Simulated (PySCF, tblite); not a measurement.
**C3H11GeN: geometry, infrared bands and NMR shifts**

Wanted: the infrared bands and NMR shifts of C3H11GeN (`CC[CH2][GeH2][NH2]`), by calculation.

Computed with tblite 0.8.0 and PySCF 2.14.0, with density-fitted response routines of our own, on a single molecule in the gas phase. Atoms count from 0, in the outputs and in this text.

## (1) The molecule as given

16 atoms, charge 0, multiplicity 1; geometry from: force field or distance geometry start.

Bonds of the start (Å): C0–C1 1.55, C1–C2 1.50, C2–Ge3 1.94, Ge3–N4 1.81, C0–H5 1.13, C0–H6 1.11, C0–H7 1.10, C1–H8 1.09, C1–H9 1.13, C2–H10 1.12, C2–H11 1.11, Ge3–H12 1.56, Ge3–H13 1.56, N4–H14 1.02, N4–H15 1.02.

## (2) Relaxing the molecule with GFN2-xTB

Job settings and geometry (Å):

```
{"job": {"kind": "relax", "xc": "GFN2-xTB", "basis": "xTB"}, "charge": 0, "multiplicity": 1}
C      2.365800     0.156300    -0.168700
C      0.893200     0.402100     0.232800
C      0.095700    -0.748000    -0.313300
Ge    -1.798700    -0.620700     0.086400
N     -2.449700     1.059000     0.215200
H      2.507500     0.481000    -1.238300
H      3.035600     0.718300     0.509100
H      2.521900    -0.930300    -0.122900
H      0.586100     1.388300    -0.110700
H      0.899800     0.290700     1.358300
H      0.468500    -1.698900     0.138300
H      0.283600    -0.830700    -1.402200
H     -2.558300    -1.365500    -1.051200
H     -2.049900    -1.492500     1.356600
H     -2.405300     1.546900     1.114100
H     -2.403300     1.653100    -0.614900
```

On the command line:

```
> OMP_NUM_THREADS=1 python probes_run.py task.json out
```

The driver reads the jobs from task.json and runs them one after another.

The program printed:

```text
step      E/eV     max force
  0    -458.57456    2.155
  1    -458.72173    0.693
  2    -458.79436    0.613
  3    -458.83274    0.447
  4    -458.86344    0.446
  5    -458.88897    0.355
  6    -458.90915    0.331
  7    -458.92479    0.292
  8    -458.93802    0.282
  9    -458.94753    0.263
 10    -458.95366    0.243
 11    -458.95817    0.153
 12    -458.96241    0.158
 13    -458.96632    0.150
 14    -458.96941    0.129
 15    -458.97193    0.131
 16    -458.97451    0.138
 17    -458.97707    0.134
 18    -458.97910    0.131
 19    -458.98076    0.097
 20    -458.98259    0.133
 21    -458.98486    0.162
 22    -458.98705    0.116
 23    -458.98865    0.126
 24    -458.99002    0.104
 25    -458.99163    0.141
 26    -458.99362    0.159
 27    -458.99585    0.109
 28    -458.99800    0.110
 29    -458.99992    0.095
 30    -459.00165    0.121
 31    -459.00334    0.096
 32    -459.00511    0.110
 33    -459.00704    0.131
 34    -459.00892    0.136
 35    -459.01028    0.116
 36    -459.01109    0.086
 37    -459.01169    0.078
 38    -459.01223    0.057
 39    -459.01265    0.053
 40    -459.01297    0.045
 41    -459.01324    0.055
 42    -459.01355    0.056
 43    -459.01399    0.048
 44    -459.01426    0.038
 45    -459.01443    0.045
 46    -459.01465    0.042
 47    -459.01486    0.031
 48    -459.01507    0.030
 49    -459.01524    0.029
 50    -459.01543    0.031
 51    -459.01564    0.037
 52    -459.01587    0.039
 53    -459.01609    0.037
 54    -459.01631    0.038
 55    -459.01656    0.042
 56    -459.01688    0.052
 57    -459.01723    0.055
 58    -459.01750    0.036
 59    -459.01766    0.031
 60    -459.01778    0.029
 61    -459.01795    0.047
 62    -459.01824    0.067
 63    -459.01860    0.067
 64    -459.01888    0.041
 65    -459.01904    0.034
 66    -459.01918    0.035
 67    -459.01938    0.053
 68    -459.01976    0.074
 69    -459.02031    0.075
 70    -459.02085    0.046
 71    -459.02124    0.052
 72    -459.02152    0.047
 73    -459.02176    0.055
 74    -459.02206    0.042
 75    -459.02230    0.028
 76    -459.02247    0.036
 77    -459.02268    0.041
 78    -459.02290    0.034
 79    -459.02312    0.033
 80    -459.02329    0.027
 81    -459.02342    0.027
 82    -459.02352    0.023
 83    -459.02359    0.018
 84    -459.02366    0.025
 85    -459.02375    0.023
 86    -459.02384    0.026
 87    -459.02390    0.020
 88    -459.02394    0.018
 89    -459.02398    0.020
 90    -459.02405    0.029
 91    -459.02415    0.035
 92    -459.02425    0.026
 93    -459.02431    0.024
 94    -459.02437    0.023
 95    -459.02444    0.030
 96    -459.02455    0.042
 97    -459.02468    0.037
 98    -459.02478    0.018
 99    -459.02484    0.018
100    -459.02492    0.028
101    -459.02504    0.039
102    -459.02524    0.042
103    -459.02546    0.034
104    -459.02565    0.033
105    -459.02578    0.027
106    -459.02588    0.031
107    -459.02595    0.022
108    -459.02601    0.015
109    -459.02605    0.013
110    -459.02608    0.019
111    -459.02611    0.012
112    -459.02613    0.011
113    -459.02614    0.009
```

The steps of the relaxation: (not every step is listed)

```
step  energy from step 0 (eV)  largest force (eV/Å)
   0                   0.0000                2.1551
   1                  -0.1472                0.6931
   2                  -0.2198                0.6133
   3                  -0.2582                0.4474
   4                  -0.2889                0.4465
   5                  -0.3144                0.3548
   6                  -0.3346                0.3311
   7                  -0.3502                0.2920
   8                  -0.3635                0.2820
  18                  -0.4045                0.1313
  28                  -0.4234                0.1099
  38                  -0.4377                0.0573
  48                  -0.4405                0.0298
  58                  -0.4429                0.0361
  68                  -0.4452                0.0738
  78                  -0.4483                0.0338
  88                  -0.4494                0.0181
  98                  -0.4502                0.0176
 108                  -0.4514                0.0153
 109                  -0.4515                0.0129
 110                  -0.4515                0.0188
 111                  -0.4515                0.0124
 112                  -0.4516                0.0111
 113                  -0.4516                0.0095
```

Distances of close pairs at the start and the end, largest changes first:

```
   bond  before (Å)  after (Å)  change (Å)
Ge3–H13       1.561      1.504      -0.057
 C2–Ge3       1.940      1.995      +0.055
Ge3–H12       1.558      1.504      -0.054
  C0–H5       1.127      1.088      -0.038
  C1–H9       1.131      1.094      -0.037
 C2–H10       1.117      1.090      -0.026
  C0–C1       1.546      1.524      -0.022
  C1–C2       1.502      1.524      +0.021
```

The final coordinates are the input of the step that follows.

## (3) Harmonic vibrations with GFN2-xTB

Job settings and geometry (Å):

```
{"job": {"kind": "ir", "xc": "GFN2-xTB", "basis": "xTB"}, "charge": 0, "multiplicity": 1}
C      2.443069     0.124684    -0.084649
C      0.982475     0.246412     0.332763
C      0.080503    -0.677641    -0.475937
Ge    -1.816539    -0.637611     0.139701
N     -2.626333     0.987752     0.142854
H      2.559613     0.363698    -1.140009
H      3.067137     0.803750     0.492583
H      2.800498    -0.890466     0.076218
H      0.655675     1.282792     0.203010
H      0.889575     0.004177     1.395430
H      0.450188    -1.700732    -0.402751
H      0.124351    -0.402987    -1.532354
H     -2.692988    -1.491297    -0.734988
H     -1.931947    -1.107304     1.563490
H     -2.239341     1.677419     0.771828
H     -2.753538     1.426298    -0.758598
```

The program printed:

```text
mode    cm-1     km/mol
  1      55.7      0.75
  2      79.6      1.59
  3     132.6      9.82
  4     175.9     31.03
  5     213.1      9.43
  6     232.1      0.02
  7     299.6      4.22
  8     415.7     48.28
  9     545.9    219.42
 10     591.4     10.12
 11     621.7     30.07
 12     655.7     76.82
 13     703.5    173.29
 14     745.8    203.31
 15     814.7    160.40
 16     818.9    104.90
 17     837.2     12.49
 18     944.8      1.37
 19     997.8     25.16
 20    1075.9      8.97
 21    1110.3     13.71
 22    1218.9      2.75
 23    1222.6      0.83
 24    1280.6      0.45
 25    1344.5      4.16
 26    1416.3      1.05
 27    1470.1      0.14
 28    1492.0      0.65
 29    1503.4     23.39
 30    1503.7      6.00
 31    1506.5      1.23
 32    1945.2    325.71
 33    2007.2    554.38
 34    2935.8     21.70
 35    2948.9     77.78
 36    2955.1     40.42
 37    2977.0     31.72
 38    3025.8     53.93
 39    3027.4     54.11
 40    3033.2     31.00
 41    3421.5      1.94
 42    3445.7      3.72
```

Which atoms move in the most intense modes:

```
cm⁻¹  km/mol                                   atoms
 546   219.4             N4 44 %, H15 26 %, H14 23 %
 704   173.3            H12 25 %, H11 16 %, H10 12 %
 746   203.3            H13 28 %, H12 19 %, H10 11 %
 815   160.4                      H12 48 %, H13 36 %
 819   104.9  H15 28 %, H14 24 %, H13 22 %, H12 12 %
1945   325.7                      H12 53 %, H13 46 %
2007   554.4                      H13 52 %, H12 46 %
2949    77.8                                H11 76 %
```

## (4) Shielding tensors: PBE0/pcSseg-1

Settings changed since step 3:

```diff
@@ -1,2 +1,2 @@
-{"job": {"kind": "ir", "xc": "GFN2-xTB", "basis": "xTB"}, "charge": 0, "multiplicity": 1}
+{"job": {"kind": "nmr", "xc": "PBE0", "basis": "pcSseg-1"}, "charge": 0, "multiplicity": 1}
 C      2.443069     0.124684    -0.084649
```

With the program's defaults for keys left out, this is: GIAO PBE0/pcSseg-1 NMR shielding, non-relativistic, gas phase.

The program printed:

```text
coarse grid: 55272 points
cycle   1  E = -2251.8840468288  dE = -4.507e-01  |g| = 9.738e-01  |ddm| = 3.446e+00
cycle   2  E = -2251.8212828118  dE =  6.276e-02  |g| = 1.080e+00  |ddm| = 1.163e+00
cycle   3  E = -2251.9812148177  dE = -1.599e-01  |g| = 1.198e-01  |ddm| = 7.509e-01
cycle   4  E = -2251.9838269814  dE = -2.612e-03  |g| = 4.977e-02  |ddm| = 1.158e-01
cycle   5  E = -2251.9842770887  dE = -4.501e-04  |g| = 8.187e-03  |ddm| = 4.221e-02
cycle   6  E = -2251.9842933216  dE = -1.623e-05  |g| = 2.048e-03  |ddm| = 1.008e-02
cycle   7  E = -2251.9842942451  dE = -9.235e-07  |g| = 5.445e-04  |ddm| = 2.089e-03
final grid: 116752 points
cycle   8  E = -2251.9842446464  dE = -2.610e-08  |g| = 6.510e-04  |ddm| = 1.730e-03
cycle   9  E = -2251.9842445861  dE =  6.028e-08  |g| = 8.442e-04  |ddm| = 1.291e-03
cycle  10  E = -2251.9842447431  dE = -1.569e-07  |g| = 6.445e-05  |ddm| = 7.235e-04
cycle  11  E = -2251.9842447440  dE = -9.131e-10  |g| = 1.669e-05  |ddm| = 7.246e-05
converged SCF energy = -2251.9842447440

GIAO shielding tensors (ppm)
atom      isotropic    diamagn.    paramagn.     s11        s22        s33       span
  0 C      165.952     245.885     -79.934    151.654    158.368    187.834     36.179
  1 C      164.299     248.622     -84.324    155.745    164.719    172.433     16.688
  2 C      162.166     253.579     -91.413    147.344    160.979    178.174     30.829
  3 Ge    1393.118    2754.890   -1361.772   1228.503   1424.867   1525.983    297.480
  4 N      271.545     320.736     -49.191    240.097    266.018    308.520     68.423
  5 H       30.763      29.751       1.012     26.742     28.972     36.575      9.833
  6 H       30.314      28.515       1.799     25.479     27.498     37.964     12.485
  7 H       30.709      29.479       1.230     26.660     28.880     36.588      9.928
  8 H       30.248      33.537      -3.289     24.218     31.602     34.925     10.708
  9 H       30.366      32.808      -2.441     24.493     31.268     35.338     10.845
 10 H       31.163      32.946      -1.782     26.288     30.486     36.716     10.428
 11 H       30.875      33.422      -2.547     26.373     30.464     35.790      9.417
 12 H       27.149      28.707      -1.559     20.095     22.441     38.911     18.816
 13 H       27.343      29.283      -1.940     20.575     22.899     38.554     17.979
 14 H       31.816      33.079      -1.263     23.514     28.023     43.910     20.396
 15 H       32.288      32.146       0.141     24.196     27.406     45.260     21.064
```

It took 19 s on 1 thread of Arm Neoverse V2, shared host; peak memory 0.82 GiB.

The references, computed at this level on geometries of the same kind, shield at (ppm): 1H TMS 31.72, 13C TMS 186.9, 15N NH3 267.7, 73Ge GeMe4 1331. Their shielding less the atom's gives the shift. The references are single molecules in the gas phase, so shifts against H2O, NH3, PH3, H3PO4 or CFCl3 are not on the usual liquid scales and can be off by tens of ppm. Atoms listed in one row are averaged.

```
     atoms                             environment  σ (ppm)  δ (ppm)
        C2                    sp3 CH2 bonded to Ge    162.2     24.8
        C1                                 sp3 CH2    164.3     22.6
        C0                           methyl carbon    166.0     21.0
  H12, H13  hydrogen on a germanium bonded to C, N    27.25     4.47
    H8, H9                  hydrogen on an sp3 CH2    30.31     1.41
H5, H6, H7             hydrogen on a methyl carbon    30.60     1.12
  H10, H11     hydrogen on an sp3 CH2 bonded to Ge    31.02     0.70
  H14, H15     hydrogen on a nitrogen bonded to Ge    32.05    -0.33
       Ge3           germanium bonded to C, N, 2 H     1393      -62
        N4              nitrogen bonded to Ge, 2 H    271.5     -3.8
```

The run also stored atomic charges by several schemes (e):

```
atoms  Mulliken    IAO  Hirshfeld  ESP fit
   C0     -0.25  -0.41      -0.12    -0.48
   C1     -0.29  -0.24      -0.07     0.46
   C2     -0.52  -0.52      -0.15    -0.55
  Ge3      0.60   0.76       0.38     0.61
   N4     -0.67  -0.80      -0.33    -0.98
```

Mayer bond orders: C0–C1 1.06, C1–C2 1.01, C2–Ge3 0.89, Ge3–N4 0.97.

## (5) Outcome

| quantity | value |
| --- | --- |
| strongest single infrared mode (GFN2-xTB) | 2007 cm⁻¹, 554 km/mol |
| zero-point energy (GFN2-xTB) | 82.6 kcal/mol |
| 13C shifts against TMS (PBE0/pcSseg-1) | 24.8, 22.6, 21.0 ppm |
| 1H shifts against TMS (PBE0/pcSseg-1, means over atoms taken as alike) | 4.47, 1.41, 1.12, 0.70, -0.33 ppm |
| 73Ge shifts against GeMe4 (PBE0/pcSseg-1) | -62 ppm |
| 15N shifts against NH3 (PBE0/pcSseg-1) | -3.8 ppm |

What this shows: Over 113 steps the energy fell by 0.452 eV; of the close pairs, Ge3–H13 changed most, 1.561 to 1.504 Å. No mode is imaginary among the 42: a minimum at this level. The strongest single mode, at 2007 cm⁻¹, moves mainly H13 and H12. Unscaled tight-binding wavenumbers are off by several per cent, some by more. Its intensities can rank the bands wrongly. At PBE0/pcSseg-1: Shielding is most anisotropic at Ge3 (span 297 ppm, paramagnetic term -1362 ppm). Spin-orbit coupling is left out, which matters for shieldings and couplings at and beside the heavy atoms.
